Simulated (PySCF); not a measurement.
**RaO: spin, charge, geometry and surroundings**

Aim: change spin, charge, geometry, field or solvent of RaO, one at a time, and compare with the base run.

Program: PySCF 2.14.0. Level of theory: each script names its method and basis. These are calculated values, not measurements.

3 further runs of the same task are left out: 3 that didn't finish.

### 1 Where the work starts

RaO: 2 atoms, charge 0, spin multiplicity 1.

Bond lengths: Ra1–O2 2.297 Å.

### 2 Base script

Contents of input.py:

```python
from pyscf import gto, scf

mol = gto.M(
    atom='Ra 0 0 0; O 0 0 2.297',
    basis='crenbl',
    ecp={'Ra': 'crenbl', 'O': 'crenbl'},
    charge=0,
    spin=0,
    verbose=4,
)
mf = scf.UHF(mol)
mf.kernel()
mf.nuc_grad_method().kernel()
mf.dip_moment()
print('orbital energies (hartree):', [e[max(0, n-3):n+3].round(4) for e, n in zip(mf.mo_energy, mol.nelec)])
```

On the command line:

```console
$ OMP_NUM_THREADS=1 python input.py
```

The log of this run is left out.

Base result: E(SCF) = -39.375283 Eh, μ = 12.52 D, gradient on the second atom 0.0560 Eh/bohr.

The bond length is a typed value, not an optimised one.

### 3 Charge +1 (doublet)

Variant 1 changes charge: 0 → 1; spin (2S): 0 → 1.

Changes to input.py since step 2:

```diff
@@ -6,4 +6,4 @@
     ecp={'Ra': 'crenbl', 'O': 'crenbl'},
-    charge=0,
-    spin=0,
+    charge=1,
+    spin=1,
     verbose=4,
```

On the command line:

```console
$ OMP_NUM_THREADS=1 python input.py
```

Output:

```text
PySCF version 2.14.0

[INPUT] verbose = 4
[INPUT] num. atoms = 2
[INPUT] num. electrons = 15
[INPUT] charge = 1
[INPUT] spin (= nelec alpha-beta = 2S) = 1
[INPUT] symmetry False subgroup None
[INPUT] Mole.unit = angstrom
[INPUT] Symbol           X                Y                Z      unit          X                Y                Z       unit  Magmom
[INPUT]  1 Ra     0.000000000000   0.000000000000   0.000000000000 AA    0.000000000000   0.000000000000   0.000000000000 Bohr   0.0
[INPUT]  2 O      0.000000000000   0.000000000000   2.297000000000 AA    0.000000000000   0.000000000000   4.340700908126 Bohr   0.0

nuclear repulsion = 13.8226524402264
number of shells = 22
number of NR pGTOs = 56
number of NR cGTOs = 56
basis = crenbl
ecp = {'Ra': 'crenbl', 'O': 'crenbl'}

******** <class 'pyscf.scf.uhf.UHF'> ********
method = UHF
initial guess = minao
damping factor = 0
level_shift factor = 0
DIIS = <class 'pyscf.scf.diis.CDIIS'>
diis_start_cycle = 1
diis_space = 8
diis_damp = 0
SCF conv_tol = 1e-09
SCF conv_tol_grad = None
SCF max_cycles = 50
direct_scf = True
direct_scf_tol = 1e-13
number electrons alpha = 8  beta = 7
Set gradient conv threshold to 3.16228e-05
init E= -22.1068470833299
[... the frontier-level lines of each cycle are left out ...]

cycle= 1 E= -39.1559797650755  delta_E=  -17  |g|= 0.581  |ddm|= 32.7
cycle= 2 E= -39.2326567573275  delta_E= -0.0767  |g|= 0.279  |ddm|= 2.11
cycle= 3 E= -39.264443892297  delta_E= -0.0318  |g|= 0.0829  |ddm|= 0.697
cycle= 4 E= -39.2677400720277  delta_E= -0.0033  |g|= 0.0166  |ddm|= 0.159
cycle= 5 E= -39.268161903784  delta_E= -0.000422  |g|= 0.00759  |ddm|=  0.1
cycle= 6 E= -39.268276415882  delta_E= -0.000115  |g|= 0.00341  |ddm|= 0.0331
cycle= 7 E= -39.2683040270509  delta_E= -2.76e-05  |g|= 0.00148  |ddm|= 0.00853
cycle= 8 E= -39.2683099563387  delta_E= -5.93e-06  |g|= 0.000447  |ddm|= 0.00546
cycle= 9 E= -39.2683104256306  delta_E= -4.69e-07  |g|= 8.5e-05  |ddm|= 0.00164
cycle= 10 E= -39.2683104362245  delta_E= -1.06e-08  |g|= 2.22e-05  |ddm|= 0.000602
cycle= 11 E= -39.2683104369161  delta_E= -6.92e-10  |g|= 4.64e-06  |ddm|= 0.000223
Extra cycle  E= -39.2683104369433  delta_E= -2.72e-11  |g|= 2.29e-06  |ddm|= 2.14e-05
converged SCF energy = -39.2683104369433  <S^2> = 0.76311469  2S+1 = 2.013072

******** <class 'pyscf.grad.uhf.Gradients'> for <class 'pyscf.scf.uhf.UHF'> ********
unit = Eh/Bohr
--------------- UHF gradients ---------------
         x                y                z
0 Ra    -0.0000000000    -0.0000000000    -0.0027774167
1 O     0.0000000000     0.0000000000     0.0027774167
----------------------------------------------

WARN: System has nonzero charge 1; the dipole moment is origin-dependent.
Location of origin: [0. 0. 0.]

Dipole moment(X, Y, Z, Debye): -0.00000, -0.00000, -7.16084
orbital energies (hartree): [array([-0.6689, -0.603 , -0.603 , -0.1649, -0.1089, -0.1089]), array([-0.9593, -0.5374, -0.5374, -0.1657, -0.1087, -0.1087])]
```

It took 2.1 s on 1 thread of Intel Xeon Platinum 8488C, shared host; peak memory 0.13 GiB.

Outcome: E(SCF) = -39.268310 Eh (+2.9109 eV from the base), 11 cycles, ⟨S²⟩ = 0.763, gradient on the second atom 0.0028 Eh/bohr.

The dipole of an ion depends on the origin.

### 4 Charge -1 (doublet)

Variant 2 changes charge: 0 → -1; spin (2S): 0 → 1.

Changes to input.py since step 2:

```diff
@@ -6,4 +6,4 @@
     ecp={'Ra': 'crenbl', 'O': 'crenbl'},
-    charge=0,
-    spin=0,
+    charge=-1,
+    spin=1,
     verbose=4,
```

On the command line:

```console
$ OMP_NUM_THREADS=1 python input.py
```

Output:

```text
[... 4 set-up lines left out, the same as in an earlier log ...]
[INPUT] num. electrons = 17
[INPUT] charge = -1
[... 28 set-up lines left out, the same as in an earlier log ...]
number electrons alpha = 9  beta = 8
[... 1 set-up line left out, the same as in an earlier log ...]
init E= -22.1068470833299
[... the frontier-level lines of each cycle are left out ...]

cycle= 1 E= -38.9990403970092  delta_E= -16.9  |g|= 0.92  |ddm|= 26.7
cycle= 2 E= -31.5631549927802  delta_E= 7.44  |g|= 1.75  |ddm|= 13.8
cycle= 3 E= -38.9803658992496  delta_E= -7.42  |g|= 0.853  |ddm|= 7.01
cycle= 4 E= -39.0271507647404  delta_E= -0.0468  |g|= 0.793  |ddm|= 1.53
cycle= 5 E= -39.3535398562562  delta_E= -0.326  |g|= 0.18  |ddm|= 5.07
cycle= 6 E= -39.3854592893299  delta_E= -0.0319  |g|= 0.0571  |ddm|= 0.993
cycle= 7 E= -39.3903398601542  delta_E= -0.00488  |g|= 0.038  |ddm|= 0.532
cycle= 8 E= -39.3921795803007  delta_E= -0.00184  |g|= 0.0153  |ddm|= 0.184
cycle= 9 E= -39.3940284495495  delta_E= -0.00185  |g|= 0.00614  |ddm|= 0.333
cycle= 10 E= -39.3942526295402  delta_E= -0.000224  |g|= 0.00367  |ddm|= 0.136
cycle= 11 E= -39.3942970625494  delta_E= -4.44e-05  |g|= 0.00211  |ddm|= 0.0763
cycle= 12 E= -39.3943120774839  delta_E= -1.5e-05  |g|= 0.00177  |ddm|= 0.0196
cycle= 13 E= -39.394337109365  delta_E= -2.5e-05  |g|= 0.00159  |ddm|= 0.022
cycle= 14 E= -39.3943832421354  delta_E= -4.61e-05  |g|= 0.00144  |ddm|= 0.0301
cycle= 15 E= -39.3944711270581  delta_E= -8.79e-05  |g|= 0.00187  |ddm|= 0.0709
cycle= 16 E= -39.3945094862178  delta_E= -3.84e-05  |g|= 0.00139  |ddm|= 0.0662
cycle= 17 E= -39.3945101011209  delta_E= -6.15e-07  |g|= 0.00129  |ddm|= 0.0102
cycle= 18 E= -39.394513322053  delta_E= -3.22e-06  |g|= 0.000794  |ddm|= 0.0205
cycle= 19 E= -39.394513747053  delta_E= -4.25e-07  |g|= 0.000102  |ddm|= 0.00602
cycle= 20 E= -39.3945138504616  delta_E= -1.03e-07  |g|= 0.000215  |ddm|= 0.00574
cycle= 21 E= -39.3945138845543  delta_E= -3.41e-08  |g|= 3.29e-05  |ddm|= 0.00124
cycle= 22 E= -39.3945138869327  delta_E= -2.38e-09  |g|= 9.24e-06  |ddm|= 0.000474
cycle= 23 E= -39.3945138869423  delta_E= -9.56e-12  |g|= 1.49e-05  |ddm|= 0.000246
Extra cycle  E= -39.3945138869106  delta_E= 3.17e-11  |g|= 2.12e-05  |ddm|= 7.29e-05
converged SCF energy = -39.3945138869106  <S^2> = 0.83367045  2S+1 = 2.0819899

******** <class 'pyscf.grad.uhf.Gradients'> for <class 'pyscf.scf.uhf.UHF'> ********
unit = Eh/Bohr
--------------- UHF gradients ---------------
         x                y                z
0 Ra     0.0000000000    -0.0000000000    -0.0264249616
1 O    -0.0000000000     0.0000000000     0.0264249616
----------------------------------------------

WARN: System has nonzero charge -1; the dipole moment is origin-dependent.
Location of origin: [0. 0. 0.]

Dipole moment(X, Y, Z, Debye):  0.00000,  0.00000, -6.89485
orbital energies (hartree): [array([-0.0701, -0.0701, -0.025 ,  0.1143,  0.1143,  0.1393]), array([-0.1447, -0.1447, -0.1328,  0.1338,  0.1338,  0.1361])]
```

Run time: 2.8 s. Hardware: 1 thread of Intel Xeon Platinum 8488C, shared host.

Outcome: E(SCF) = -39.394514 Eh (-0.5233 eV from the base), ⟨S²⟩ = 0.834, gradient on the second atom 0.0264 Eh/bohr.

The dipole of an ion depends on the origin.

### 5 Bond 2.136 Å

Variant 3 changes bond length: 2.297 Å → 2.136 Å.

Changes to input.py since step 2:

```diff
@@ -3,3 +3,3 @@
 mol = gto.M(
-    atom='Ra 0 0 0; O 0 0 2.297',
+    atom='Ra 0 0 0; O 0 0 2.136',
     basis='crenbl',
```

On the command line:

```console
$ OMP_NUM_THREADS=1 python input.py
```

Output:

```text
[... 4 set-up lines left out, the same as in an earlier log ...]
[INPUT] num. electrons = 16
[INPUT] charge = 0
[INPUT] spin (= nelec alpha-beta = 2S) = 0
[... 4 set-up lines left out, the same as in an earlier log ...]
[INPUT]  2 O      0.000000000000   0.000000000000   2.136000000000 AA    0.000000000000   0.000000000000   4.036455002071 Bohr   0.0
[... 1 set-up line left out, the same as in an earlier log ...]
nuclear repulsion = 14.8645283966292
[... 20 set-up lines left out, the same as in an earlier log ...]
number electrons alpha = 8  beta = 8
[... 1 set-up line left out, the same as in an earlier log ...]
init E= -22.1157930022578
[... the frontier-level lines of each cycle are left out ...]
cycle= 1 E= -39.010898558733  delta_E= -16.9  |g|= 0.935  |ddm|= 32.3
cycle= 2 E= -31.5994879289091  delta_E= 7.41  |g|= 1.98  |ddm|= 4.15
cycle= 3 E= -39.1265561187804  delta_E= -7.53  |g|= 0.675  |ddm|= 3.29
cycle= 4 E= -39.2642922269098  delta_E= -0.138  |g|= 0.447  |ddm|= 0.402
cycle= 5 E= -39.3841717599763  delta_E= -0.12  |g|= 0.0265  |ddm|= 0.808
cycle= 6 E= -39.384910955364  delta_E= -0.000739  |g|= 0.0073  |ddm|= 0.135
cycle= 7 E= -39.384948291601  delta_E= -3.73e-05  |g|= 0.00861  |ddm|= 0.0448
cycle= 8 E= -39.3849826373817  delta_E= -3.43e-05  |g|= 0.00186  |ddm|= 0.0114
cycle= 9 E= -39.3849848591642  delta_E= -2.22e-06  |g|= 0.000219  |ddm|= 0.00424
cycle= 10 E= -39.3849849266786  delta_E= -6.75e-08  |g|= 0.000125  |ddm|= 0.00175
cycle= 11 E= -39.3849849546792  delta_E= -2.8e-08  |g|= 4.07e-05  |ddm|= 0.00113
cycle= 12 E= -39.3849849615715  delta_E= -6.89e-09  |g|= 2.91e-05  |ddm|= 0.000241
cycle= 13 E= -39.3849849664494  delta_E= -4.88e-09  |g|= 2.28e-05  |ddm|= 0.000153
cycle= 14 E= -39.3849849722107  delta_E= -5.76e-09  |g|= 1.19e-05  |ddm|= 0.00033
cycle= 15 E= -39.3849849736909  delta_E= -1.48e-09  |g|= 4.97e-06  |ddm|= 0.000263
cycle= 16 E= -39.3849849738594  delta_E= -1.69e-10  |g|= 2.71e-06  |ddm|= 0.000118
Extra cycle  E= -39.3849849738798  delta_E= -2.04e-11  |g|= 2.15e-06  |ddm|= 2.22e-05
converged SCF energy = -39.3849849738798  <S^2> = 1.1226255e-09  2S+1 = 1

******** <class 'pyscf.grad.uhf.Gradients'> for <class 'pyscf.scf.uhf.UHF'> ********
unit = Eh/Bohr
--------------- UHF gradients ---------------
         x                y                z
0 Ra    -0.0000000000    -0.0000000000    -0.0027422713
1 O     0.0000000000     0.0000000000     0.0027422713
----------------------------------------------
Dipole moment(X, Y, Z, Debye): -0.00000, -0.00000, -11.04403
orbital energies (hartree): [array([-0.2681, -0.2681, -0.2497, -0.0068,  0.0193,  0.0193]), array([-0.2681, -0.2681, -0.2497, -0.0068,  0.0193,  0.0193])]
```

Wall time 2.1 s (1 thread of Intel Xeon Platinum 8488C, shared host).

Result: E(SCF) = -39.384985 Eh (-0.2640 eV from the base), μ = 11.04 D, gradient on the second atom 0.0027 Eh/bohr.

### 6 Bond 2.021 Å

Variant 4 changes bond length: 2.297 Å → 2.021 Å.

Changes to input.py since step 2:

```diff
@@ -3,3 +3,3 @@
 mol = gto.M(
-    atom='Ra 0 0 0; O 0 0 2.297',
+    atom='Ra 0 0 0; O 0 0 2.021',
     basis='crenbl',
```

On the command line:

```console
$ OMP_NUM_THREADS=1 python input.py
```

Output:

```text
[... 11 set-up lines left out, the same as in an earlier log ...]
[INPUT]  2 O      0.000000000000   0.000000000000   2.021000000000 AA    0.000000000000   0.000000000000   3.819136497746 Bohr   0.0
[... 1 set-up line left out, the same as in an earlier log ...]
nuclear repulsion = 15.7103575730826
[... 22 set-up lines left out, the same as in an earlier log ...]
init E= -22.1697597627666
[... the frontier-level lines of each cycle are left out ...]
cycle= 1 E= -39.0142371394309  delta_E= -16.8  |g|= 0.937  |ddm|=   32
cycle= 2 E= -32.2683935610027  delta_E= 6.75  |g|= 2.33  |ddm|= 4.23
cycle= 3 E= -39.275115619869  delta_E= -7.01  |g|= 0.402  |ddm|= 3.37
cycle= 4 E= -39.3734164191216  delta_E= -0.0983  |g|= 0.0793  |ddm|= 0.615
cycle= 5 E= -39.3789637987064  delta_E= -0.00555  |g|= 0.03  |ddm|= 0.264
cycle= 6 E= -39.3793601285714  delta_E= -0.000396  |g|= 0.00924  |ddm|= 0.0574
cycle= 7 E= -39.3794249545229  delta_E= -6.48e-05  |g|= 0.00314  |ddm|= 0.0584
cycle= 8 E= -39.3794367102816  delta_E= -1.18e-05  |g|= 0.000646  |ddm|= 0.0233
cycle= 9 E= -39.3794391581974  delta_E= -2.45e-06  |g|= 0.00024  |ddm|= 0.0141
cycle= 10 E= -39.3794393985277  delta_E= -2.4e-07  |g|= 9.03e-05  |ddm|= 0.00464
cycle= 11 E= -39.3794394261781  delta_E= -2.77e-08  |g|= 6.9e-05  |ddm|= 0.00038
cycle= 12 E= -39.3794394561762  delta_E= -3e-08  |g|= 4.19e-05  |ddm|= 0.000599
cycle= 13 E= -39.379439470688  delta_E= -1.45e-08  |g|= 1.33e-05  |ddm|= 0.000623
cycle= 14 E= -39.3794394717342  delta_E= -1.05e-09  |g|= 5.99e-06  |ddm|= 0.000184
cycle= 15 E= -39.3794394719444  delta_E= -2.1e-10  |g|= 2.35e-06  |ddm|= 0.000133
Extra cycle  E= -39.3794394719575  delta_E= -1.3e-11  |g|= 1.86e-06  |ddm|= 1.15e-05
converged SCF energy = -39.3794394719575  <S^2> = 3.8455816e-10  2S+1 = 1

******** <class 'pyscf.grad.uhf.Gradients'> for <class 'pyscf.scf.uhf.UHF'> ********
unit = Eh/Bohr
--------------- UHF gradients ---------------
         x                y                z
0 Ra     0.0000000000    -0.0000000000     0.0575749761
1 O    -0.0000000000     0.0000000000    -0.0575749761
----------------------------------------------
Dipole moment(X, Y, Z, Debye): -0.00000,  0.00000, -9.88755
orbital energies (hartree): [array([-0.2923, -0.2923, -0.2522, -0.0018,  0.0222,  0.0222]), array([-0.2923, -0.2923, -0.2522, -0.0018,  0.0222,  0.0222])]
```

It took 1.9 s on 1 thread of Intel Xeon Platinum 8488C, shared host.

Outcome: E(SCF) = -39.379439 Eh (-0.1131 eV from the base), 15 cycles, μ = 9.89 D, gradient on the second atom -0.0576 Eh/bohr.

### 7 Lengths in bohr

Variant 5 changes length unit: angstrom → bohr; bond length: 2.297 Å → 2.297 bohr.

Changes to input.py since step 2:

```diff
@@ -8,2 +8,3 @@
     spin=0,
+    unit='bohr',
     verbose=4,
```

On the command line:

```console
$ OMP_NUM_THREADS=1 python input.py
```

Output:

```text
[... 8 set-up lines left out, the same as in an earlier log ...]
[INPUT] Mole.unit = bohr
[... 2 set-up lines left out, the same as in an earlier log ...]
[INPUT]  2 O      0.000000000000   0.000000000000   1.215520053483 AA    0.000000000000   0.000000000000   2.297000000000 Bohr   0.0
[... 1 set-up line left out, the same as in an earlier log ...]
nuclear repulsion = 26.1210274270788
[... 22 set-up lines left out, the same as in an earlier log ...]
init E= -22.8494829354518
[... the frontier-level lines of each cycle are left out ...]
cycle= 1 E= -37.7974579527419  delta_E= -14.9  |g|= 0.614  |ddm|= 27.4
cycle= 2 E= -37.8690199351961  delta_E= -0.0716  |g|= 0.262  |ddm|= 3.62
cycle= 3 E= -37.8934866087599  delta_E= -0.0245  |g|= 0.0855  |ddm|=    1
cycle= 4 E= -37.8984491658927  delta_E= -0.00496  |g|= 0.018  |ddm|= 0.579
cycle= 5 E= -37.9005098088969  delta_E= -0.00206  |g|= 0.0116  |ddm|= 0.455
cycle= 6 E= -37.9017280866211  delta_E= -0.00122  |g|= 0.00534  |ddm|= 0.491
cycle= 7 E= -37.9019750191687  delta_E= -0.000247  |g|= 0.00343  |ddm|= 0.33
cycle= 8 E= -37.9020933152056  delta_E= -0.000118  |g|= 0.00238  |ddm|= 0.371
cycle= 9 E= -37.9021930275658  delta_E= -9.97e-05  |g|= 0.00134  |ddm|= 0.537
cycle= 10 E= -37.9022365457232  delta_E= -4.35e-05  |g|= 0.000501  |ddm|= 0.491
cycle= 11 E= -37.9022397726421  delta_E= -3.23e-06  |g|= 0.000248  |ddm|= 0.112
cycle= 12 E= -37.9022405849017  delta_E= -8.12e-07  |g|= 0.000112  |ddm|= 0.0639
cycle= 13 E= -37.9022406727871  delta_E= -8.79e-08  |g|= 2.87e-05  |ddm|= 0.022
cycle= 14 E= -37.902240675038  delta_E= -2.25e-09  |g|= 7.48e-06  |ddm|= 0.0029
cycle= 15 E= -37.9022406751635  delta_E= -1.25e-10  |g|= 2.36e-06  |ddm|= 0.000447
Extra cycle  E= -37.902240675178  delta_E= -1.45e-11  |g|= 1.42e-06  |ddm|= 8.33e-05
converged SCF energy = -37.902240675178  <S^2> = 1.1429711e-09  2S+1 = 1

******** <class 'pyscf.grad.uhf.Gradients'> for <class 'pyscf.scf.uhf.UHF'> ********
unit = Eh/Bohr
--------------- UHF gradients ---------------
         x                y                z
0 Ra    -0.0000000000    -0.0000000000     3.4826041412
1 O     0.0000000000     0.0000000000    -3.4826041412
----------------------------------------------
Dipole moment(X, Y, Z, Debye): -0.00000,  0.00000, -3.15189
orbital energies (hartree): [array([-0.4981, -0.4981, -0.2063,  0.0211,  0.0329,  0.0329]), array([-0.4981, -0.4981, -0.2063,  0.0211,  0.0329,  0.0329])]
```

Run time: 1.7 s. Hardware: 1 thread of Intel Xeon Platinum 8488C, shared host.

The length unit (bohr) was meant as a poor choice, so the numbers below may not describe RaO as the base run means it. This run: E(SCF) = -37.902241 Eh, 15 cycles, μ = 3.15 D, gradient on the second atom -3.4826 Eh/bohr.

### 8 Side by side

```
                          run  E(SCF) (hartree)  from base (eV)  cycles  gap, α spin (eV)  SCF dipole (D)
                         base        -39.375283               0      21              6.19           12.52
          charge +1 (doublet)        -39.268310         +2.9109      11             11.92             n/a
          charge -1 (doublet)        -39.394514         -0.5233      23              3.79             n/a
                 bond 2.136 Å        -39.384985         -0.2640      16              6.61           11.04
                 bond 2.021 Å        -39.379439         -0.1131      15              6.81            9.89
lengths in bohr (poor choice)        -37.902241  not comparable      15              6.19            3.15
```

What this shows: At the SCF level, going to the doublet with one electron fewer costs 2.91 eV at fixed geometry, against 6.57 eV for the negative of the highest filled level. At the SCF level, adding an electron (to the doublet) releases 0.52 eV at fixed geometry. Rows marked «poor choice» come from settings spoiled on purpose.
